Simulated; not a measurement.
# BTe: one candidate structure, part 3 of 4

Aim: relax BTe from this start, CaSi type (Cmcm, No. 63), and see where it ends.

DFT PBE, scalar-relativistic, plane waves, PAW. Earlier steps stand in the parts before.

## Step 5: Relaxing cell and atoms (candidate A)

input.yaml

```yaml
crystal:
  lattice:
    - [1.7519451897, -6.2639124644, 0.0]
    - [1.7519451897, 6.2639124644, 0.0]
    - [0.0, 0.0, 3.521376242]
  atoms:
    - { symbol: B, position: [0.6743079467, 0.3256920533, 0.75] }
    - { symbol: B, position: [0.3256920533, 0.6743079467, 0.25] }
    - { symbol: Te, position: [0.857565858, 0.142434142, 0.75] }
    - { symbol: Te, position: [0.142434142, 0.857565858, 0.25] }
basis:
  ecutwfc: 420
kpoints:
  mp_grid: { grid: [14, 14, 14] }
hamiltonian:
  xc: pbe
scf:
  occupations: { method: gaussian, width: 0.1 }
output:
  forces: true
  stress: true
  eigenvalues: true
relax:
  adjacent_minimum: "off"
  f_tol: 0.01
  max_steps: 80
  cell: { stress_tol: 0.05 }
```

The run is started by

```console
$ dft run input.yaml --threads 1 --pin off --max-ram 2560MiB --backend cpu --events-out ev --progress --plain --runs-dir out
```

Standard output:

```text
Warning: RAYON_NUM_THREADS=1 ignored (pool sized by the plan → 1); use --threads N
Engine: dft, x86_64-unknown-linux-gnu
Pseudopotentials: kind: paw
Pseudopotential: B, paw, valence charge 3, recommended cutoff 420 eV (normal), B.paw
Pseudopotential: Te, paw, valence charge 16, recommended cutoff 420 eV (normal), Te.paw
Functional definition: PBE
  parameter kappa = 0.804
  parameter beta = 0.06672455060314922
  exchange = pbe_x(kappa = kappa, mu = beta*pi^2/3)
  correlation = pbe_c(beta = beta)
Crystal: 4 atoms, lattice volume = 77.287 Å³
Basis set: ecut = 420 eV, 1487 PW (Γ), exchange–correlation on 90×90×48 points (8 copies of the dense FFT grid, shifted against one another)
Bands: 23, of which v1, the nominal top of the filled ones, is band 19 counted from 1 (18 counted from 0)
Symmetry: 8 space group operations
Space group: Cmcm (ITA 63), of the structure as read, at distance tolerance 4.3e-5 Å
k-points: 456 of 2744
Non-local potential: B, projectors of the file, l = 0: 2, l = 1: 2, l = 2: 1
Non-local potential: Te, projectors of the file, l = 0: 2, l = 1: 2, l = 2: 2, l = 3: 2
PAW form: soft (Blöchl's): semilocal exchange-correlation on the pseudo side does not see the compensation charge
PAW one-centre angular grid: B, 110 points (default); XC on 64 Gauss nodes
PAW one-centre angular grid: Te, 590 points (default); XC on 64 Gauss nodes
Initial density: superposition of atomic densities (neutral atoms: chi_scale 0, normalization atom), corrected by the library's trained network
Initial wavefunctions: pseudopotential atomic-orbital guess
Functional: x = pbe(κ = 0.804, μ = 0.2195149727645171), c = pbe(β = 0.06672455060314922)
SCF iter   1: F=—  HF=-14267.850469 eV  |F-HF|=—  |Δ(HF+E_count)|=         —  Δρ=5.01e-3  dr2=3.05e-2  ethr=1.77e-3  ⟨swp⟩=5.8  Hψ=49157  notcnv=0
preconditioner: auto → LDOS  [metal: Δε(μ)=0.008 eV  Ē_g=8.645 eV  σ=0.100 eV  W_gap=0.05  n_scr=18 (ndim 8)  ℏωp=17.9 eV  f_vac=0.033  D(μ)=1.12/eV (n_scr^D=2)  β→1.0]
SCF iter   2: F=—  HF=-14267.854174 eV  |F-HF|=—  |Δ(HF+E_count)|=   3.71e-3  Δρ=4.57e-3  dr2=4.03e-2  ethr=8.03e-5  ⟨swp⟩=2.0  Hψ=24615  notcnv=0  defer=27
SCF iter   3: F=—  HF=-14267.843330 eV  |F-HF|=—  |Δ(HF+E_count)|=   1.08e-2  Δρ=9.12e-4  dr2=1.71e-3  ethr=8.03e-5  ⟨swp⟩=2.0  Hψ=20929  notcnv=0  defer=27
SCF iter   4: F=—  HF=-14267.842912 eV  |F-HF|=—  |Δ(HF+E_count)|=   4.18e-4  Δρ=1.08e-4  dr2=1.86e-5  ethr=4.50e-6  ⟨swp⟩=2.0  Hψ=17300  notcnv=0  defer=27
SCF iter   5: F=—  HF=-14267.842878 eV  |F-HF|=—  |Δ(HF+E_count)|=   3.40e-5  Δρ=2.36e-5  dr2=5.62e-7  ethr=4.89e-8  ⟨swp⟩=2.0  Hψ=19078  notcnv=0  defer=24
SCF iter   6: F=-14267.842878 eV  HF=-14267.842878 eV  |F-HF|=2.33e-9  |Δ(HF+E_count)|=   8.82e-8  Δρ=4.20e-6  dr2=1.29e-8  ethr=2.63e-10  ⟨swp⟩=7.2  Hψ=50372  notcnv=0
SCF 1 converged in 6 iterations: F = -14267.842878 eV  dr2 = 1.29e-8
relax step   1: F+E_penalty+E_count = -14267.84287843 eV  Δ(F+E_penalty+E_count) = +0.000e0 eV  max|allowed force component| = 3.102e-1 eV/Å  Δτ_max = 0.0000 Å  P = +0.515 GPa  Ω = 77.287 Å³  (6 SCF iters, dr2 threshold 1.00e-7 eV, accepted)
Crystal: 4 atoms, lattice volume = 77.248 Å³
Basis set: ecut = 420 eV, 1479 PW (Γ), exchange–correlation on 90×90×48 points (8 copies of the dense FFT grid, shifted against one another)
Initial density: handed on by an earlier stage of this run
Initial wavefunctions: those handed on with the density
iter 1 solved again at ethr=1.11e-4 eV; its pass at ethr=3.10e-3 eV (dr2=4.21e-2 eV) is discarded
SCF iter   1: F=—  HF=-14267.809849 eV  |F-HF|=—  |Δ(HF+E_count)|=         —  Δρ=5.77e-3  dr2=4.30e-2  ethr=1.11e-4  ⟨swp⟩=1.5  Hψ=60714  notcnv=0
preconditioner: auto → LDOS  [metal: Δε(μ)=0.004 eV  Ē_g=8.595 eV  σ=0.100 eV  W_gap=0.02  n_scr=18 (ndim 8)  ℏωp=17.9 eV  f_vac=0.040  D(μ)=0.80/eV (n_scr^D=2)  β→1.0]
SCF iter   2: F=—  HF=-14267.814123 eV  |F-HF|=—  |Δ(HF+E_count)|=   4.27e-3  Δρ=4.11e-3  dr2=5.70e-2  ethr=1.11e-4  ⟨swp⟩=2.9  Hψ=24016  notcnv=0
SCF iter   3: F=—  HF=-14267.801187 eV  |F-HF|=—  |Δ(HF+E_count)|=   1.29e-2  Δρ=1.03e-3  dr2=2.48e-3  ethr=1.11e-4  ⟨swp⟩=2.0  Hψ=19202  notcnv=0
SCF iter   4: F=—  HF=-14267.800633 eV  |F-HF|=—  |Δ(HF+E_count)|=   5.55e-4  Δρ=1.47e-4  dr2=2.92e-5  ethr=6.53e-6  ⟨swp⟩=3.0  Hψ=19619  notcnv=0
SCF iter   5: F=—  HF=-14267.800617 eV  |F-HF|=—  |Δ(HF+E_count)|=   1.54e-5  Δρ=3.17e-5  dr2=4.88e-7  ethr=7.68e-8  ⟨swp⟩=2.0  Hψ=13614  notcnv=0
SCF iter   6: F=-14267.800618 eV  HF=-14267.800618 eV  |F-HF|=9.34e-9  |Δ(HF+E_count)|=   3.81e-7  Δρ=5.86e-6  dr2=2.48e-8  ethr=1.05e-9  ⟨swp⟩=7.1  Hψ=49548  notcnv=0
SCF 2 converged in 6 iterations: F = -14267.800618 eV  dr2 = 2.48e-8
relax step   2: F+E_penalty+E_count = -14267.80061754 eV  Δ(F+E_penalty+E_count) = +4.226e-2 eV  max|allowed force component| = 7.077e-1 eV/Å  Δτ_max = 0.0887 Å  P = +0.421 GPa  Ω = 77.248 Å³  energy of the carried Pulay correction = +1.842e-5 eV  (6 SCF iters, dr2 threshold 4.00e-7 eV, rejected (line search))
Crystal: 4 atoms, lattice volume = 77.773 Å³
Basis set: ecut = 420 eV, 1503 PW (Γ), exchange–correlation on 90×90×48 points (8 copies of the dense FFT grid, shifted against one another)
iter 1 solved again at ethr=7.09e-5 eV; its pass at ethr=3.10e-3 eV (dr2=2.69e-2 eV) is discarded
SCF iter   1: F=—  HF=-14267.863545 eV  |F-HF|=—  |Δ(HF+E_count)|=         —  Δρ=4.30e-3  dr2=2.70e-2  ethr=7.09e-5  ⟨swp⟩=1.4  Hψ=62864  notcnv=0
preconditioner: auto → LDOS  [metal: Δε(μ)=0.003 eV  Ē_g=8.596 eV  σ=0.100 eV  W_gap=0.02  n_scr=18 (ndim 8)  ℏωp=17.9 eV  f_vac=0.047  D(μ)=1.05/eV (n_scr^D=2)  β→1.0]
SCF iter   2: F=—  HF=-14267.865125 eV  |F-HF|=—  |Δ(HF+E_count)|=   1.58e-3  Δρ=3.29e-3  dr2=3.03e-2  ethr=7.09e-5  ⟨swp⟩=2.8  Hψ=24867  notcnv=0
SCF iter   3: F=—  HF=-14267.858005 eV  |F-HF|=—  |Δ(HF+E_count)|=   7.12e-3  Δρ=6.84e-4  dr2=7.99e-4  ethr=7.09e-5  ⟨swp⟩=2.0  Hψ=18952  notcnv=0
SCF iter   4: F=—  HF=-14267.857812 eV  |F-HF|=—  |Δ(HF+E_count)|=   1.93e-4  Δρ=8.78e-5  dr2=4.87e-6  ethr=2.10e-6  ⟨swp⟩=2.0  Hψ=17401  notcnv=0
SCF iter   5: F=—  HF=-14267.857784 eV  |F-HF|=—  |Δ(HF+E_count)|=   2.74e-5  Δρ=2.18e-5  dr2=2.39e-7  ethr=1.28e-8  ⟨swp⟩=2.9  Hψ=19323  notcnv=0
SCF iter   6: F=—  HF=-14267.857784 eV  |F-HF|=—  |Δ(HF+E_count)|=   2.68e-7  Δρ=3.00e-6  dr2=5.49e-9  ethr=6.29e-10  ⟨swp⟩=2.0  Hψ=14620  notcnv=0
SCF iter   7: F=—  HF=-14267.857784 eV  |F-HF|=—  |Δ(HF+E_count)|=   3.88e-9  Δρ=4.28e-7  dr2=1.27e-10  ethr=1.45e-11  ⟨swp⟩=3.0  Hψ=19337  notcnv=0
SCF iter   8: F=-14267.857784 eV  HF=-14267.857784 eV  |F-HF|=7.28e-12  |Δ(HF+E_count)|=  2.73e-11  Δρ=1.03e-7  dr2=8.36e-12  ethr=1.00e-12  ⟨swp⟩=5.7  Hψ=42470  notcnv=0
the search or the solves at the SCF's close seem to have found levels that the self-consistency loop had missed (the run counts 1). By its estimate they hold under 1e-12 electrons; where the run keeps them, the occupations were computed again with them
SCF 3 converged in 8 iterations: F = -14267.857784 eV  dr2 = 8.36e-12
relax step   3: F+E_penalty+E_count = -14267.85778407 eV  Δ(F+E_penalty+E_count) = -1.491e-2 eV  max|allowed force component| = 7.422e-2 eV/Å  Δτ_max = 0.0216 Å  P = +0.314 GPa  Ω = 77.773 Å³  energy of the carried Pulay correction = -2.263e-4 eV  (8 SCF iters, accepted)
[... from here on, the SCF cycles and remarks between the steps are left out ...]
relax step   4: F+E_penalty+E_count = -14267.86933496 eV  Δ(F+E_penalty+E_count) = -1.155e-2 eV  max|allowed force component| = 6.945e-2 eV/Å  Δτ_max = 0.0331 Å  P = +0.163 GPa  Ω = 79.283 Å³  energy of the carried Pulay correction = -9.216e-4 eV  (5 SCF iters, dr2 threshold 4.00e-7 eV, accepted)
relax step   5: F+E_penalty+E_count = -14267.87664902 eV  Δ(F+E_penalty+E_count) = -7.314e-3 eV  max|allowed force component| = 1.119e-1 eV/Å  Δτ_max = 0.0399 Å  P = +0.103 GPa  Ω = 81.852 Å³  energy of the carried Pulay correction = -2.074e-3 eV  (5 SCF iters, dr2 threshold 4.00e-7 eV, accepted)
relax step   6: F+E_penalty+E_count = -14267.87949319 eV  Δ(F+E_penalty+E_count) = -2.844e-3 eV  max|allowed force component| = 2.344e-2 eV/Å  Δτ_max = 0.0300 Å  P = +0.101 GPa  Ω = 83.420 Å³  energy of the carried Pulay correction = -2.760e-3 eV  (5 SCF iters, dr2 threshold 4.00e-7 eV, accepted)
relax step   7: F+E_penalty+E_count = -14267.87940138 eV  Δ(F+E_penalty+E_count) = +9.181e-5 eV  max|allowed force component| = 1.783e-2 eV/Å  Δτ_max = 0.0104 Å  P = -0.157 GPa  Ω = 84.263 Å³  energy of the carried Pulay correction = -3.122e-3 eV  (5 SCF iters, dr2 threshold 6.51e-8 eV, accepted)
relax step   8: F+E_penalty+E_count = -14267.87949578 eV  Δ(F+E_penalty+E_count) = -9.440e-5 eV  max|allowed force component| = 6.622e-3 eV/Å  Δτ_max = 0.0044 Å  P = +0.001 GPa  Ω = 84.372 Å³  energy of the carried Pulay correction = -3.169e-3 eV  (5 SCF iters, dr2 threshold 1.56e-7 eV, accepted)
relax step   9: F+E_penalty+E_count = -14267.88478223 eV  Δ(F+E_penalty+E_count) = -5.286e-3 eV  max|allowed force component| = 3.526e-3 eV/Å  Δτ_max = 0.0000 Å  P = +0.059 GPa  Ω = 84.372 Å³  stress off target by 1.60e-1 GPa  SCF on the basis re-selected at this cell (its energy is not comparable with the rows above)  (7 SCF iters)
relax step  10: F+E_penalty+E_count = -14267.88509281 eV  Δ(F+E_penalty+E_count) = -3.106e-4 eV  max|allowed force component| = 6.098e-3 eV/Å  Δτ_max = 0.0115 Å  P = +0.028 GPa  Ω = 85.202 Å³  energy of the carried Pulay correction = -3.405e-4 eV  (5 SCF iters, dr2 threshold 6.43e-8 eV, accepted)
relax step  11: F+E_penalty+E_count = -14267.88498761 eV  Δ(F+E_penalty+E_count) = +1.052e-4 eV  max|allowed force component| = 5.572e-3 eV/Å  Δτ_max = 0.0227 Å  P = +0.021 GPa  Ω = 86.763 Å³  energy of the carried Pulay correction = -1.015e-3 eV  (6 SCF iters, dr2 threshold 7.81e-9 eV, accepted)
relax step  12: F+E_penalty+E_count = -14267.88490699 eV  Δ(F+E_penalty+E_count) = +8.062e-5 eV  max|allowed force component| = 5.344e-4 eV/Å  Δτ_max = 0.0036 Å  P = +0.004 GPa  Ω = 87.039 Å³  energy of the carried Pulay correction = -1.138e-3 eV  (5 SCF iters, dr2 threshold 9.91e-9 eV, accepted)
relax step  13: F+E_penalty+E_count = -14267.88474012 eV  Δ(F+E_penalty+E_count) = +1.669e-4 eV  max|allowed force component| = 4.127e-4 eV/Å  Δτ_max = 0.0057 Å  P = -0.000 GPa  Ω = 87.452 Å³  energy of the carried Pulay correction = -1.326e-3 eV  (7 SCF iters, accepted)
Basis set: ecut = 420 eV, 1701 PW (Γ), exchange–correlation on 100×100×48 points (8 copies of the dense FFT grid, shifted against one another)
iter 1 solved again at ethr=2.71e-7 eV; its pass at ethr=3.10e-3 eV (dr2=1.03e-4 eV) is discarded
SCF iter   1: F=—  HF=-14267.884156 eV  |F-HF|=—  |Δ(HF+E_count)|=         —  Δρ=2.47e-4  dr2=1.69e-6  ethr=2.71e-7  ⟨swp⟩=3.0  Hψ=76466  notcnv=0
preconditioner: auto → LDOS  [metal: Δε(μ)=0.035 eV  Ē_g=8.557 eV  σ=0.100 eV  W_gap=0.19  n_scr=18 (ndim 8)  ℏωp=16.8 eV  f_vac=0.159  D(μ)=0.75/eV (n_scr^D=2)  β→1.0]
SCF iter   2: F=—  HF=-14267.886158 eV  |F-HF|=—  |Δ(HF+E_count)|=   2.00e-3  Δρ=1.76e-5  dr2=1.09e-6  ethr=4.45e-9  ⟨swp⟩=2.0  Hψ=19165  notcnv=0
SCF iter   3: F=—  HF=-14267.886157 eV  |F-HF|=—  |Δ(HF+E_count)|=   1.55e-6  Δρ=1.32e-5  dr2=4.01e-7  ethr=2.86e-9  ⟨swp⟩=2.0  Hψ=17352  notcnv=0
SCF iter   4: F=—  HF=-14267.886158 eV  |F-HF|=—  |Δ(HF+E_count)|=   1.34e-6  Δρ=2.97e-6  dr2=1.70e-8  ethr=1.05e-9  ⟨swp⟩=3.0  Hψ=18892  notcnv=0
SCF iter   5: F=—  HF=-14267.886158 eV  |F-HF|=—  |Δ(HF+E_count)|=   6.72e-8  Δρ=6.70e-7  dr2=1.06e-9  ethr=4.46e-11  ⟨swp⟩=2.7  Hψ=18021  notcnv=0
SCF iter   6: F=-14267.886158 eV  HF=-14267.886158 eV  |F-HF|=4.00e-11  |Δ(HF+E_count)|=   4.22e-9  Δρ=1.07e-7  dr2=1.72e-11  ethr=1.00e-12  ⟨swp⟩=4.6  Hψ=49429  notcnv=0
SCF 14 converged in 6 iterations: F = -14267.886158 eV  dr2 = 1.72e-11
relax step  14: F+E_penalty+E_count = -14267.88615809 eV  Δ(F+E_penalty+E_count) = -1.418e-3 eV  max|allowed force component| = 4.629e-4 eV/Å  Δτ_max = 0.0000 Å  P = -0.001 GPa  Ω = 87.452 Å³  stress off target by 1.24e-2 GPa  SCF on the basis re-selected at this cell (its energy is not comparable with the rows above)  (6 SCF iters)
basis re-selected at this cell: Δ(F+E_penalty+E_count) = -1.418e-3 eV, ΔP = -0.000 GPa vs the last step (what re-selecting the basis moved, of the pressure what is left beyond the Pulay correction that the steps carried, after the strain that the cell walked since its last selection, with what the two solves' SCF thresholds leave and, on support functions, any second-order correction that the steps lacked; it is no measure of the basis error at this ecutwfc). The dense FFT grid was sized anew with the basis: this SCF ran on 50×50×24 points, the steps before it on 48×48×24, so part of this shift can come from that change (see relax.cell in the input reference). This SCF's stress stands 1.24e-2 GPa from its target on what of the cell is left free (relax.cell.stress_tol is 5.00e-2 GPa) and its largest allowed force component is 4.63e-4 eV/Å (relax.f_tol is 1.00e-2 eV/Å): within both
SCF converged after 6 iterations
Free energy (F): -14267.886158 eV
Harris-Foulkes:  -14267.886158 eV  (|F-HF|=4.00e-11)
Internal energy: -14267.882397 eV  (E = F + TS)
E sigma→0 (E₀):  -14267.884277 eV
Entropy (-TS):   -0.003761 eV (-0.940 meV/atom)
Fermi energy:    8.494350 eV
--- Per-component energies (eV) ---
  E_band       = -534.401666
  E_kinetic    = 446.632017
  E_local      = -3347.408317  (includes V_loc(G=0)·N_el)
  E_nonlocal   = -593.737134
  E_hartree    = 2003.544582
  E_xc         = -309.717095
  E_vxc        = -280.634934  (∫ρ·V_xc dr)
  E_paw        = -9482.520125  (= ΣΔE_a)
  E_vpaw       = -766.342122  (= ΣTr[D̂ρ^β])
  E_aug_tail   = -0.000325  (compensation charges beyond the density's cutoff)
  E_ewald      = -2984.676000
  E_smearing   = -0.003761  (= −TS)
  E_closure    = 0.000000  (closes the sum)
  Σ components = -14267.886158   (vs F -14267.886158, Δ=0.00e0)
--- Forces (eV/Å), atoms counted from 1 ---
  atom   1  B     -0.00000000    -0.00032013    -0.00000000
  atom   2  B      0.00000000     0.00032013     0.00000000
  atom   3  Te    -0.00000000    -0.00046290    -0.00000000
  atom   4  Te     0.00000000     0.00046290     0.00000000
  max |Σ_I F_I| component: 8.67e-19 eV/Å
--- Stress (GPa, compression-positive) ---
       -0.010578       0.000000      -0.000000
        0.000000       0.012384      -0.000000
       -0.000000      -0.000000      -0.003407
  P = ⅓ Tr σ = -0.0005 GPa (-0.005 kbar)
--- Band table (eV; the first three rows and the last of 456) ---
  k-point 0: bands = ["-29.0615", "-29.0594", "-29.0268", "-29.0245", "-28.9792", "-28.9791", "-28.9718", "-28.9717", "-28.9675", "-28.9651", "-6.3654", "-4.1889", "1.9368", "4.6296", "4.9654", "4.9825", "7.0279", "7.0663", "7.7728", "8.2989", "11.4782", "11.6586", "12.1095"]
  k-point 1: bands = ["-29.0607", "-29.0586", "-29.0271", "-29.0249", "-28.9794", "-28.9790", "-28.9721", "-28.9718", "-28.9671", "-28.9648", "-6.3104", "-4.1459", "1.9813", "3.7472", "5.0480", "5.7025", "6.3907", "7.0944", "7.7666", "8.8226", "11.5459", "11.5712", "12.3714"]
  k-point 2: bands = ["-29.0583", "-29.0564", "-29.0280", "-29.0260", "-28.9800", "-28.9786", "-28.9733", "-28.9720", "-28.9660", "-28.9638", "-6.1463", "-4.0222", "2.1040", "2.6691", "5.2435", "5.3047", "6.3618", "7.2930", "7.7457", "9.4942", "11.3538", "11.7342", "13.0327"]
  k-point 455: bands = ["-29.0449", "-29.0449", "-29.0328", "-29.0328", "-28.9816", "-28.9816", "-28.9748", "-28.9748", "-28.9581", "-28.9581", "-4.0363", "-4.0363", "0.1148", "0.1148", "5.1020", "5.1020", "8.0511", "8.0511", "9.2595", "9.2595", "10.1876", "10.1876", "11.2093"]
--- Relaxed structure (12 steps of the walk, 11 accepted, 2 SCFs on fresh bases) ---
  F+E_penalty+E_count = -14267.88615809 eV   max|allowed force component| = 4.629e-4 eV/Å   (the final SCF, on the basis selected at the relaxed cell)
  cell:  # Å, volume = 87.4520 Å³
    - [1.7472628988339431, -7.160991006587803, 9.96982021055038e-19]
    - [1.7472628988339431, 7.160991006587803, 9.969820210550642e-19]
    - [2.0039147476100984e-18, 7.379853727788973e-33, 3.494688238026735]
  atoms:
    - { symbol: B, position: [0.6856852896135195, 0.31431471038648073, 0.7500000000000001] }
    - { symbol: B, position: [0.31431471038648073, 0.6856852896135195, 0.25000000000000006] }
    - { symbol: Te, position: [0.8472093257892154, 0.15279067421078463, 0.7500000000000001] }
    - { symbol: Te, position: [0.15279067421078463, 0.8472093257892154, 0.25000000000000006] }
```

It took 8.5 min on 1 thread of Intel Xeon 6975P-C (Granite Rapids), shared host; peak memory 0.95 GiB.

Relaxation path:

| step | energy from step 1 (eV/cell) | largest force component (eV/Å) | pressure (GPa) | volume (Å³) |
| --- | --- | --- | --- | --- |
| 1 | 0.0000 | 0.3102 | 0.51 | 77.29 |
| 2 | 0.0423 | 0.7077 | 0.42 | 77.25 |
| 3 | -0.0149 | 0.0742 | 0.31 | 77.77 |
| 4 | -0.0265 | 0.0695 | 0.16 | 79.28 |
| 5 | -0.0338 | 0.1119 | 0.10 | 81.85 |
| 6 | -0.0366 | 0.0234 | 0.10 | 83.42 |
| 7 | -0.0365 | 0.0178 | -0.16 | 84.26 |
| 8 | -0.0366 | 0.0066 | 0.00 | 84.37 |
| 9 | -0.0419 | 0.0035 | 0.06 | 84.37 |
| 10 | -0.0422 | 0.0061 | 0.03 | 85.20 |
| 11 | -0.0421 | 0.0056 | 0.02 | 86.76 |
| 12 | -0.0420 | 0.0005 | 0.00 | 87.04 |
| 13 | -0.0419 | 0.0004 | 0.00 | 87.45 |
| 14 | -0.0433 | 0.0005 | 0.00 | 87.45 |

Step 1 is the start. Steps 9, 14 each repeat the geometry before them on a plane-wave basis chosen anew, so the energy can jump there without any move. Step 2 was tried and not accepted.

Lengths and angles in the start's conventional setting:

|  | before | after | change |
| --- | --- | --- | --- |
| a (Å) | 3.504 | 3.495 | -0.3 % |
| b (Å) | 12.528 | 14.322 | +14.3 % |
| c (Å) | 3.521 | 3.495 | -0.8 % |
| volume (Å³/atom) | 19.32 | 21.86 | +13.2 % |
| shortest distance (Å) | 2.296 | 2.313 | +0.8 % |
| space group (0.01 Å) | Cmcm | Cmcm | same |

The end holds layers, chains or molecules that no bond joins, and this functional has no dispersion term, so the space between them comes out too large.

The run keeps the 8 symmetry operations of the start, so it could not have lowered the symmetry.

## Step 6: Changing settings: mixing.algorithm broyden, mixing.beta 0.05, mixing.ndim 2, lower_state_search standard

input.yaml

```yaml
crystal:
  lattice:
    - [1.7472628988, -7.1609910066, 0.0]
    - [1.7472628988, 7.1609910066, 0.0]
    - [0.0, 0.0, 3.494688238]
  atoms:
    - { symbol: B, position: [0.6856852896, 0.3143147104, 0.75] }
    - { symbol: B, position: [0.3143147104, 0.6856852896, 0.25] }
    - { symbol: Te, position: [0.8472093258, 0.1527906742, 0.75] }
    - { symbol: Te, position: [0.1527906742, 0.8472093258, 0.25] }
basis:
  ecutwfc: 420
kpoints:
  mp_grid: { grid: [14, 14, 14] }
hamiltonian:
  xc: pbe
scf:
  occupations: { method: gaussian, width: 0.1 }
  mixing: { algorithm: broyden, beta: 0.05, ndim: 2 }
  lower_state_search: standard
output:
  forces: true
  eigenvalues: true
  stress: true
```

The run is started by

```console
$ dft run input.yaml --threads 1 --pin off --max-ram 2560MiB --backend cpu --events-out ev --progress --plain --runs-dir out
```

Standard output, shortened:

```text
Warning: RAYON_NUM_THREADS=1 ignored (pool sized by the plan → 1); use --threads N
[...]
[... 4 set-up lines as earlier in the session ...]
[...]
Crystal: 4 atoms, lattice volume = 87.452 Å³
[...]
  atom   1  B      0.00000000    -0.00029574     0.00000000
  atom   2  B     -0.00000000     0.00029574    -0.00000000
  atom   3  Te     0.00000000    -0.00041313     0.00000000
  atom   4  Te    -0.00000000     0.00041313    -0.00000000
[...]
--- Stress (GPa, compression-positive) ---
       -0.010884       0.000000      -0.000000
        0.000000       0.012456      -0.000000
       -0.000000      -0.000000      -0.003704
  P = ⅓ Tr σ = -0.0007 GPa (-0.007 kbar)
--- Band table (eV; the first three rows and the last of 456) ---
[... band rows left out ...]
[...]
```

Run time: 51 s. Hardware: 1 thread of Intel Xeon 6975P-C (Granite Rapids), shared host; peak memory 0.87 GiB.

```
    run     ending  energy change  pressure (GPa)  gap (eV)  force (eV/Å)  cycles     time
 step 5  converged              0             0.0      0.00          0.00       -  8.5 min
variant  converged   0.0 meV/atom             0.0      0.00          0.00      29     51 s
```

The changed input (mixing and search for lower states) leaves the energy the same to the digits printed.

(Part 3 of 4 ends here.)
